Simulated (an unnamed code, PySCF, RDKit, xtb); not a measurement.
# GaH5SeO3: which of the isomers drawn lies lowest?, part 2 of 2

Which of a sample of isomers of GaH5SeO3 is the most stable in the gas at 298.15 K, and what are its properties? The sample is small against all isomers, and the most stable one of this formula need not be in it. One structure proposed beforehand is put among the starts (marked given), to see whether the search confirms or beats it.

xtb, the unnamed code and PySCF; isolated molecules. Earlier steps stand in the parts before.

**11. c268a at CCSD(T)/def2-SVP**

File input.yaml:

```yaml
crystal:
  periodic: [false, false, false]
  atoms:
    - symbol: Ga
      position_ang: [-0.086710, -0.624279, -0.103289]
    - symbol: O
      position_ang: [-1.571708, 0.125168, -0.785549]
    - symbol: O
      position_ang: [1.309163, -0.878484, -1.200826]
    - symbol: O
      position_ang: [-0.248841, -1.643831, 1.361572]
    - symbol: Se
      position_ang: [0.826382, 1.677605, 1.067590]
    - symbol: H
      position_ang: [-1.528420, 0.201029, -1.744257]
    - symbol: H
      position_ang: [1.864786, -1.610891, -0.915254]
    - symbol: H
      position_ang: [-1.170102, -1.781772, 1.603736]
    - symbol: H
      position_ang: [-0.523883, 2.251669, 0.957674]
    - symbol: H
      position_ang: [1.212333, 2.232685, -0.238598]
basis:
  gaussian:
    orbitals: def2-SVP
correlation:
  method: ccsd_t
  frozen_orbitals: {H: 0, O: 1, Ga: 9, Se: 9}
```

The run is started by

```
$ dft run input.yaml --threads 2 --pin off --max-ram 6090MiB --events-out events.jsonl --progress --plain --runs-dir runs
```

The log of the run, cut to the lines that bear on the results:

```text
Warning: RAYON_NUM_THREADS=2 ignored (pool sized by the plan → 2); use --threads N
Functional definition: HF
  name "HF"
[...]
1273 factors; integrals over basis functions are off by at most 1.1e-3 eV
[...]
mean field -123810.60587071 eV, -4549.9558439056 hartree, gradient 3.8e-6 eV, S^2 0.000000; 0 other end points of the search recorded, 0 dependent functions left out
21 core orbitals not correlated: weight in the atoms' cores, before any rotation towards them, 1.000 or more for the frozen orbitals, at most 0.000 for the correlated occupied ones
reference -123810.60587071 eV, -4549.9558439056 hartree; 26, 26 occupied and 84, 84 virtual orbitals, 1273 factors
second order -28.15334169 eV of doubles, -0.00000000 eV of singles
cycle   1  -27.59265034 eV  change    5.6e-1 eV  update   1.3e-1
[...]
cycle   9  -28.47027949 eV  change   -1.6e-5 eV  update   2.5e-5
perturbative correction -0.69561035 eV, -0.0255632088 hartree
Total energy: -123839.77176054 eV, -4551.0276705878 hartree
```

It took 48 s on 2 threads of Arm Neoverse V1, shared host; peak memory 0.86 GiB.

**12. Free energies and the winner**

Energies in kcal/mol from c268a; G adds the thermal terms to the CCSD(T)/def2-SVP + MP2/def2-TZVPP - MP2/def2-SVP energy. The columns left of the relaxed level are at the tight-binding geometries.

```csv
label,SMILES,spin,GFN2-xTB,HF/STO-3G,r2SCAN-D4/def2-SVP,PBE0-D4/def2-SVP,HF/def2-SVP,MP2/def2-SVP,CCSD(T)/def2-SVP + MP2/def2-TZVPP - MP2/def2-SVP,G,share at equilibrium,T1
c268a,[OH][Ga]([OH])([OH])[SeH2] ‡,singlet,0.0,0.0,0.0,0.0,0.0,0.0,0.0,0.0,73.4 %,0.012
c268b,[OH][Ga]([OH])([OH])[SeH2] ‡,singlet,-0.1,-6.5,-1.7,-0.2,0.6,-0.1,0.6,0.6,26.6 %,0.012
c135d,[OH][SeH][GaH]([OH])[OH] ‡,singlet,17.7,28.0,35.9,30.8,42.6,39.2,34.2,35.6,< 0.1 %,0.013
```

‡ marks the bonded skeleton alone, with all bonds drawn single: no Lewis structure was assigned that passes a check against the bond lengths.

Lowest found: c268a, `[OH][Ga]([OH])([OH])[SeH2]` ‡, a singlet. Bond lengths: Ga1–O2 1.798 Å, Ga1–O3 1.794 Å, Ga1–O4 1.792 Å, Ga1–Se5 2.739 Å, O2–H6 0.963 Å, O3–H7 0.963 Å, O4–H8 0.962 Å, Se5–H9 1.471 Å, Se5–H10 1.471 Å. Some angles: O2–Ga1–O3 118.0°, O2–Ga1–O4 118.2°, O2–Ga1–Se5 95.0°, O3–Ga1–O4 119.3°, O3–Ga1–Se5 97.0°, O4–Ga1–Se5 99.1°, Ga1–O2–H6 111.9°, Ga1–O3–H7 112.1°, Ga1–O4–H8 111.9°, Ga1–Se5–H9 89.4°.

```xyz
10

Ga   -0.0867   -0.6243   -0.1033
O    -1.5717    0.1252   -0.7855
O     1.3092   -0.8785   -1.2008
O    -0.2488   -1.6438    1.3616
Se    0.8264    1.6776    1.0676
H    -1.5284    0.2010   -1.7443
H     1.8648   -1.6109   -0.9153
H    -1.1701   -1.7818    1.6037
H    -0.5239    2.2517    0.9577
H     1.2123    2.2327   -0.2386
```

‡ marks the bonded skeleton alone, with all bonds drawn single: no Lewis structure was assigned that passes a check against the bond lengths.

**13. Density, orbitals and dipole (PBE0/def2-SVPD)**

File input.yaml:

```yaml
crystal:
  periodic: [false, false, false]
  atoms:
    - {symbol: Ga, position_ang: [-0.086710, -0.624279, -0.103289]}
    - {symbol: O, position_ang: [-1.571708, 0.125168, -0.785549]}
    - {symbol: O, position_ang: [1.309163, -0.878484, -1.200826]}
    - {symbol: O, position_ang: [-0.248841, -1.643831, 1.361572]}
    - {symbol: Se, position_ang: [0.826382, 1.677605, 1.067590]}
    - {symbol: H, position_ang: [-1.528420, 0.201029, -1.744257]}
    - {symbol: H, position_ang: [1.864786, -1.610891, -0.915254]}
    - {symbol: H, position_ang: [-1.170102, -1.781772, 1.603736]}
    - {symbol: H, position_ang: [-0.523883, 2.251669, 0.957674]}
    - {symbol: H, position_ang: [1.212333, 2.232685, -0.238598]}
basis:
  gaussian: {orbitals: def2-SVPD}
output: {forces: true, orbitals: {seedname: orbitals}}
hamiltonian: {xc: {name: PBE0}}
```

The run is started by

```
$ dft run input.yaml --threads 2 --pin off --max-ram 6090MiB --events-out events.jsonl --progress --plain --runs-dir runs
```

The log of the run, cut to the lines that bear on the results:

```text
Warning: RAYON_NUM_THREADS=2 ignored (pool sized by the plan → 2); use --threads N
[... 2 set-up lines as earlier in the session ...]
[...]
1810 factors; integrals over basis functions are off by at most 1.2e-3 eV
[...]
mean field -123912.97124647 eV, -4553.7177020794 hartree, gradient 4.7e-5 eV, S^2 0.000000; 0 other end points of the search recorded, 0 dependent functions left out
[...]
reference -123912.97129945 eV, -4553.7177040262 hartree; 47, 47 occupied and 141, 141 virtual orbitals, 1810 factors
Total energy: -123912.97129945 eV, -4553.7177040262 hartree
Atom 0 at    -0.086710    -0.624279    -0.103289 Å, force     0.065801     0.180744     0.094573 eV/Å
Atom 1 at    -1.571708     0.125168    -0.785549 Å, force    -0.136697     0.048891    -0.235713 eV/Å
Atom 2 at     1.309163    -0.878484    -1.200826 Å, force     0.221129    -0.153702    -0.061606 eV/Å
Atom 3 at    -0.248841    -1.643831     1.361572 Å, force    -0.154808    -0.123194     0.168993 eV/Å
Atom 4 at     0.826382     1.677605     1.067590 Å, force    -0.004999    -0.056117    -0.001553 eV/Å
Atom 5 at    -1.528420     0.201029    -1.744257 Å, force    -0.087778     0.043309     0.058916 eV/Å
Atom 6 at     1.864786    -1.610891    -0.915254 Å, force     0.027406     0.063355    -0.093252 eV/Å
Atom 7 at    -1.170102    -1.781772     1.603736 Å, force     0.078441    -0.036346     0.066521 eV/Å
Atom 8 at    -0.523883     2.251669     0.957674 Å, force    -0.003196     0.029977     0.016894 eV/Å
Atom 9 at     1.212333     2.232685    -0.238598 Å, force    -0.005299     0.003083    -0.013772 eV/Å
Dipole moment:     0.074685     0.486610     0.070907 e Å
```

Run time: 11 s. Hardware: 2 threads of Arm Neoverse V1, shared host; peak memory 0.66 GiB.

**14. Electronic excitations (TD-CAM-B3LYP/def2-SVPD)**

An in-house driver calls PySCF's response routines at TD-CAM-B3LYP/def2-SVPD; it has no typed input.

The log of the run:

```text
coarse grid: 42648 points
cycle   1  E = -4554.3537231222  dE = -1.055e+00  |g| = 1.298e+00  |ddm| = 3.961e+00
cycle   2  E = -4554.0343861204  dE =  3.193e-01  |g| = 1.887e+00  |ddm| = 3.905e+00
cycle   3  E = -4554.6659813609  dE = -6.316e-01  |g| = 6.642e-02  |ddm| = 2.201e+00
cycle   4  E = -4554.6669272596  dE = -9.459e-04  |g| = 2.377e-02  |ddm| = 1.583e-01
cycle   5  E = -4554.6670277100  dE = -1.005e-04  |g| = 7.637e-03  |ddm| = 3.191e-02
cycle   6  E = -4554.6670359216  dE = -8.212e-06  |g| = 3.004e-03  |ddm| = 1.316e-02
final grid: 86848 points
cycle   7  E = -4554.6670468029  dE =  5.009e-07  |g| = 3.826e-03  |ddm| = 7.411e-03
cycle   8  E = -4554.6670443786  dE =  2.424e-06  |g| = 5.350e-03  |ddm| = 8.098e-03
cycle   9  E = -4554.6670491821  dE = -4.804e-06  |g| = 3.891e-04  |ddm| = 4.690e-03
cycle  10  E = -4554.6670492036  dE = -2.150e-08  |g| = 4.455e-05  |ddm| = 4.029e-04
cycle  11  E = -4554.6670492045  dE = -8.677e-10  |g| = 1.758e-05  |ddm| = 1.360e-04
converged SCF energy = -4554.6670492045

Static polarisability (au): isotropic 69.048, principal 64.519 65.188 77.437

Singlet excitations
state   eV       nm        f      main configurations
  1   5.8569    211.7   0.00096   H->L+1 0.89
  2   6.2369    198.8   0.12523   H->L 0.86
  3   6.7248    184.4   0.01453   H-1->L 0.66, H-1->L+2 0.15
  4   6.7548    183.5   0.01085   H-2->L 0.66, H-2->L+2 0.15
  5   7.0253    176.5   0.19284   H->L+2 0.69, H-5->L 0.10
  6   7.5793    163.6   0.08155   H-3->L 0.58, H-3->L+2 0.13
  7   7.6266    162.6   0.07974   H-4->L 0.58, H-4->L+2 0.13
  8   7.6757    161.5   0.00571   H-1->L+1 0.70, H->L+3 0.10

Triplet excitations (Tamm-Dancoff, eV): 5.4290 5.8390 6.2356
```

The roots found:

```csv
excited state,energy (eV),strength
1,5.857,0.0010
2,6.237,0.1252
3,6.725,0.0145
4,6.755,0.0109
5,7.025,0.1928
6,7.579,0.0815
7,7.627,0.0797
8,7.676,0.0057
```

**15. NMR shieldings (GIAO PBE0/pcSseg-1)**

An in-house driver calls PySCF's response routines at GIAO PBE0/pcSseg-1; it has no typed input.

The log of the run:

```text
coarse grid: 42648 points
cycle   1  E = -4553.5452961027  dE = -1.091e+00  |g| = 1.740e+00  |ddm| = 3.155e+00
cycle   2  E = -4552.8479014273  dE =  6.974e-01  |g| = 2.569e+00  |ddm| = 2.443e+00
cycle   3  E = -4553.9128120034  dE = -1.065e+00  |g| = 2.654e-01  |ddm| = 1.780e+00
cycle   4  E = -4553.9250546996  dE = -1.224e-02  |g| = 6.615e-02  |ddm| = 1.970e-01
cycle   5  E = -4553.9254546949  dE = -4.000e-04  |g| = 1.985e-02  |ddm| = 3.693e-02
cycle   6  E = -4553.9255020032  dE = -4.731e-05  |g| = 6.490e-03  |ddm| = 1.469e-02
cycle   7  E = -4553.9255087903  dE = -6.787e-06  |g| = 2.199e-03  |ddm| = 4.913e-03
final grid: 86848 points
cycle   8  E = -4553.9255221258  dE =  1.075e-06  |g| = 3.426e-03  |ddm| = 3.293e-03
cycle   9  E = -4553.9255186113  dE =  3.514e-06  |g| = 5.666e-03  |ddm| = 5.036e-03
cycle  10  E = -4553.9255239889  dE = -5.378e-06  |g| = 4.174e-04  |ddm| = 3.230e-03
cycle  11  E = -4553.9255240109  dE = -2.196e-08  |g| = 2.273e-05  |ddm| = 2.298e-04
cycle  12  E = -4553.9255240110  dE = -1.055e-10  |g| = 9.455e-06  |ddm| = 2.992e-05
converged SCF energy = -4553.9255240110

GIAO shielding tensors (ppm)
atom      isotropic    diamagn.    paramagn.     s11        s22        s33       span
  0 Ga    1490.189    2642.163   -1151.974   1261.557   1594.274   1614.735    353.179
  1 O      293.597     393.884    -100.287    243.178    305.806    331.805     88.627
  2 O      300.553     392.555     -92.002    262.840    308.739    330.080     67.240
  3 O      303.103     392.711     -89.607    269.292    308.782    331.235     61.943
  4 Se    2016.903    3001.429    -984.527   1766.159   1979.192   2305.357    539.198
  5 H       30.220      32.246      -2.026     21.894     24.593     44.172     22.278
  6 H       30.342      31.235      -0.893     21.649     24.780     44.598     22.949
  7 H       30.380      31.629      -1.249     21.675     24.872     44.594     22.919
  8 H       28.546      29.122      -0.576     20.725     23.302     41.611     20.887
  9 H       28.779      29.319      -0.540     21.473     23.084     41.780     20.307
```

Isotropic shieldings (absolute, not shifts; non-relativistic, which misses 10 ppm and more beside bromine and heavier atoms):

```csv
atoms,shielding (ppm)
Ga1,1490.2
O2,293.6
O3,300.6
O4,303.1
Se5,2016.9
H6,30.22
H7,30.34
H8,30.38
H9,28.55
H10,28.78
```

**16. The cation at the same geometry (PBE0/def2-SVPD)**

File input.yaml:

```yaml
crystal:
  periodic: [false, false, false]
  atoms:
    - symbol: Ga
      position_ang: [-0.086710, -0.624279, -0.103289]
    - symbol: O
      position_ang: [-1.571708, 0.125168, -0.785549]
    - symbol: O
      position_ang: [1.309163, -0.878484, -1.200826]
    - symbol: O
      position_ang: [-0.248841, -1.643831, 1.361572]
    - symbol: Se
      position_ang: [0.826382, 1.677605, 1.067590]
    - symbol: H
      position_ang: [-1.528420, 0.201029, -1.744257]
    - symbol: H
      position_ang: [1.864786, -1.610891, -0.915254]
    - symbol: H
      position_ang: [-1.170102, -1.781772, 1.603736]
    - symbol: H
      position_ang: [-0.523883, 2.251669, 0.957674]
    - symbol: H
      position_ang: [1.212333, 2.232685, -0.238598]
basis:
  gaussian:
    orbitals: def2-SVPD
total_charge: 1
magnetization:
  spin_polarized: true
  initial_magnetization: 1
hamiltonian:
  xc: pbe0
```

The run is started by

```
$ dft run input.yaml --threads 2 --pin off --max-ram 6090MiB --events-out events.jsonl --progress --plain --runs-dir runs
```

The log of the run:

```text
Warning: RAYON_NUM_THREADS=2 ignored (pool sized by the plan → 2); use --threads N
[... 2 set-up lines as earlier in the session ...]
  parameter a = 0.25
  parameter kappa = 0.804
  parameter beta = 0.06672455060314922
  exchange = (1 - a)*pbe_x(kappa = kappa, mu = beta*pi^2/3) + a*exact_x
  correlation = pbe_c(beta = beta)
1810 factors; integrals over basis functions are off by at most 1.2e-3 eV
mean field evaluation 1: about -123875.1162 eV, gradient 8.6e1 eV
mean field evaluation 2: about -123585.4311 eV, gradient 2.1e2 eV
mean field evaluation 4: about -123895.8082 eV, gradient 3.7e1 eV
mean field evaluation 8: about -123902.9144 eV, gradient 3.7e0 eV
mean field evaluation 16: about -123903.0634 eV, gradient 7.9e-2 eV
mean field evaluation 32: about -123903.0637 eV, gradient 1.6e-4 eV
mean field -123903.06365090 eV, -4553.3536046575 hartree, gradient 2.3e-5 eV, S^2 0.760452; 6 other end points of the search recorded, 0 dependent functions left out
reference -123903.06371343 eV, -4553.3536069556 hartree; 47, 46 occupied and 141, 142 virtual orbitals, 1810 factors
Total energy: -123903.06371343 eV, -4553.3536069556 hartree
```

Run time: 38 s. Hardware: 2 threads of Arm Neoverse V1, shared host; peak memory 0.94 GiB.

Difference from the parent: 9.91 eV.

**17. The anion at the same geometry (PBE0/def2-SVPD)**

File input.yaml:

```yaml
crystal:
  periodic: [false, false, false]
  atoms:
    - {symbol: Ga, position_ang: [-0.086710, -0.624279, -0.103289]}
    - {symbol: O, position_ang: [-1.571708, 0.125168, -0.785549]}
    - {symbol: O, position_ang: [1.309163, -0.878484, -1.200826]}
    - {symbol: O, position_ang: [-0.248841, -1.643831, 1.361572]}
    - {symbol: Se, position_ang: [0.826382, 1.677605, 1.067590]}
    - {symbol: H, position_ang: [-1.528420, 0.201029, -1.744257]}
    - {symbol: H, position_ang: [1.864786, -1.610891, -0.915254]}
    - {symbol: H, position_ang: [-1.170102, -1.781772, 1.603736]}
    - {symbol: H, position_ang: [-0.523883, 2.251669, 0.957674]}
    - {symbol: H, position_ang: [1.212333, 2.232685, -0.238598]}
basis:
  gaussian: {orbitals: def2-SVPD}
total_charge: -1
magnetization: {spin_polarized: true, initial_magnetization: 1}
hamiltonian: {xc: pbe0}
scf: {lower_state_search: off}
```

The run is started by

```
$ dft run input.yaml --threads 2 --pin off --max-ram 6090MiB --events-out events.jsonl --progress --plain --runs-dir runs
```

The log of the run, cut to the lines that bear on the results:

```text
Warning: RAYON_NUM_THREADS=2 ignored (pool sized by the plan → 2); use --threads N
[... 2 set-up lines as earlier in the session ...]
[...]
1810 factors; integrals over basis functions are off by at most 1.2e-3 eV
[...]
mean field -123912.64875375 eV, -4553.7058506904 hartree, gradient 9.5e-6 eV, S^2 0.750644; 0 other end points of the search recorded, 0 dependent functions left out
reference -123912.64879476 eV, -4553.7058521974 hartree; 48, 47 occupied and 140, 141 virtual orbitals, 1810 factors
Total energy: -123912.64879476 eV, -4553.7058521974 hartree
Checks for a lower state left out: stability, starts, cluster_reference, orbital_swaps, neighbouring_geometries, increment
```

Wall time 16 s (2 threads of Arm Neoverse V1, shared host); peak memory 0.73 GiB.

Parent less the species with the added electron: -0.32 eV. In this basis the extra electron isn't bound at this geometry, so the number hangs on the basis; a diffuse state bound by the dipole can't be described by it.

**18. The triplet at the same geometry (PBE0/def2-SVPD)**

input.yaml: that of step 17 with these lines changed.

```diff
@@ -14,6 +14,8 @@
 basis:
-  gaussian: {orbitals: def2-SVPD}
-total_charge: -1
-magnetization: {spin_polarized: true, initial_magnetization: 1}
-hamiltonian: {xc: pbe0}
-scf: {lower_state_search: off}
+  gaussian:
+    orbitals: def2-SVPD
+magnetization:
+  spin_polarized: true
+  initial_magnetization: 2
+hamiltonian:
+  xc: pbe0
```

The run is started by

```
$ dft run input.yaml --threads 2 --pin off --max-ram 6090MiB --events-out events.jsonl --progress --plain --runs-dir runs
```

The log of the run, cut to the lines that bear on the results:

```text
Warning: RAYON_NUM_THREADS=2 ignored (pool sized by the plan → 2); use --threads N
[... 2 set-up lines as earlier in the session ...]
[...]
1810 factors; integrals over basis functions are off by at most 1.2e-3 eV
[...]
mean field -123907.50355028 eV, -4553.5167679504 hartree, gradient 9.4e-6 eV, S^2 2.007184; 5 other end points of the search recorded, 0 dependent functions left out
reference -123907.50360682 eV, -4553.5167700282 hartree; 48, 46 occupied and 140, 142 virtual orbitals, 1810 factors
Total energy: -123907.50360682 eV, -4553.5167700282 hartree
```

Run time: 46 s. Hardware: 2 threads of Arm Neoverse V1, shared host; peak memory 0.96 GiB.

It lies 5.47 eV above the singlet.

**19. Results**

The summary covers parts 1 to 2.

| quantity | value |
| --- | --- |
| lowest structure found | [OH][Ga]([OH])([OH])[SeH2] ‡, singlet |
| next finalist | [OH][Ga]([OH])([OH])[SeH2] ‡, singlet, 0.6 kcal/mol higher in G |
| share at equilibrium, among the finalists | 73.4 % |
| funnel | 19 starts, 15 minima at GFN2-xTB from these starts (17 with those found later), 8 screening runs, 3 relaxed, 3 ranked |
| dipole moment (PBE0/def2-SVPD) | 2.39 D |
| HOMO energy (PBE0/def2-SVPD) | -8.01 eV |
| LUMO energy (PBE0/def2-SVPD) | -0.82 eV |
| HOMO–LUMO gap (PBE0/def2-SVPD) | 7.19 eV |
| lowest excitation (TD-CAM-B3LYP/def2-SVPD) | 5.86 eV (f = 0.001) |
| strongest of the states computed, same level | 7.03 eV (f = 0.193) |
| lowest triplet excitation, same level, Tamm-Dancoff | 5.43 eV |
| vertical ionisation energy | 9.91 eV |
| vertical electron affinity | -0.32 eV (unbound: the value depends on the basis) |
| vertical triplet less singlet | +5.47 eV |

In words: `[OH][Ga]([OH])([OH])[SeH2]` ‡ comes out lowest. The next finalist is drawn with the same bonds. At 0.6 kcal/mol the two aren't resolved. GFN2-xTB, HF/STO-3G, r2SCAN-D4/def2-SVP, PBE0-D4/def2-SVP, HF/def2-SVP and MP2/def2-SVP already put its bonding pattern lowest among the structures in one piece. One minimum inside the window was never screened. The structure proposed beforehand is the winner. Lowest found is not proven lowest: the search is finite, and each finalist counts with one conformer. Only 6 drawn patterns were tried, so whole families of isomers are missing, and the result ranks this sample alone. The lowest isomer need not be the one that is made and kept in a bottle, which depends on barriers.

‡ marks the bonded skeleton alone, with all bonds drawn single: no Lewis structure was assigned that passes a check against the bond lengths.
